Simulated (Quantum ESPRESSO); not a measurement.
**ZrB in Quantum ESPRESSO: convergence with k mesh**

Input of the first run (k mesh 1 × 1 × 1); the others differ in this setting and in those tied to it:

Contents of pw.in:

```
&CONTROL
  calculation = 'scf'
  prefix = 'pwscf'
  outdir = './tmp'
  pseudo_dir = './pseudo'
  tprnfor = .true.
  tstress = .true.
  disk_io = 'nowf'
/
&SYSTEM
  ibrav = 0
  nat = 2
  ntyp = 2
  ecutwfc = 70
  nbnd = 13
  input_dft = 'r2scan'
  occupations = 'smearing'
  smearing = 'mp'
  degauss = 0.00734986
  nosym = .true.
/
&ELECTRONS
  conv_thr = 1d-08
  electron_maxstep = 120
  mixing_beta = 0.5
/
ATOMIC_SPECIES
Zr    91.2240 Zr_ONCV_PBE-1.2.upf
B     10.8100 B_ONCV_PBE-1.2.upf
CELL_PARAMETERS angstrom
   1.9614334600   -1.9857162700    0.0000000000
   1.9614334600    1.9857162700    0.0000000000
   0.0000000000    0.0000000000    4.0139456300
ATOMIC_POSITIONS crystal
Zr     0.0000000000    0.0000000000    0.5000000000
B      0.5000000000    0.5000000000    0.5000000000
K_POINTS automatic
1 1 1 0 0 0
```

Potentials or basis: SG15 PBE 1.2.

Run with:

```sh
$ OMP_NUM_THREADS=1 pw.x -in pw.in > pw.out
```

The cell was built by a generator and needn't be a form met in nature.

Hardware: 1 thread of Arm Neoverse V2, on a shared host.

| k mesh | energy less the tightest run, at zero smearing (meV/atom) | pressure (GPa) | SCF cycles | CPU time (s) | peak memory (GiB) |
| --- | --- | --- | --- | --- | --- |
| 1 × 1 × 1 | 1123.55 | 71.05 | 19 | 2.2 | 0.05 |
| 2 × 2 × 2 | -637.75 | 61.26 | 11 | 8.8 | 0.05 |
| 4 × 4 × 3 | -7.70 | 77.29 | 11 | 28 | 0.06 |
| 5 × 5 × 4 | -1.79 | 70.30 | 10 | 51 | 0.07 |
| 6 × 6 × 4 | 39.68 | 78.29 | 10 | 78 | 0.08 |
| 7 × 7 × 5 | 1.39 | 78.00 | 11 | 140 | 0.1 |
| 8 × 8 × 6 | 0.51 | 76.79 | 11 | 220 | 0.13 |
| 10 × 10 × 7 | 1.88 | 77.17 | 11 | 400 | 0.19 |
| 11 × 11 × 8 | 0.00 | 75.00 | 9 | 460 | 0.24 |

Not settled before the last step: the energy (to 1 meV/atom), the pressure (to 0.1 GPa). Meshes of other sizes hit other points, so gaps and Fermi surfaces needn't settle smoothly. The tightest run that finished is the yardstick and may itself not be fully converged.

Caveat, for the tightest run too: the potentials were made for another functional, which shifts forces and pressure; the pressure on the cell as given is tens of GPa.

The version of Quantum ESPRESSO was 7.5.
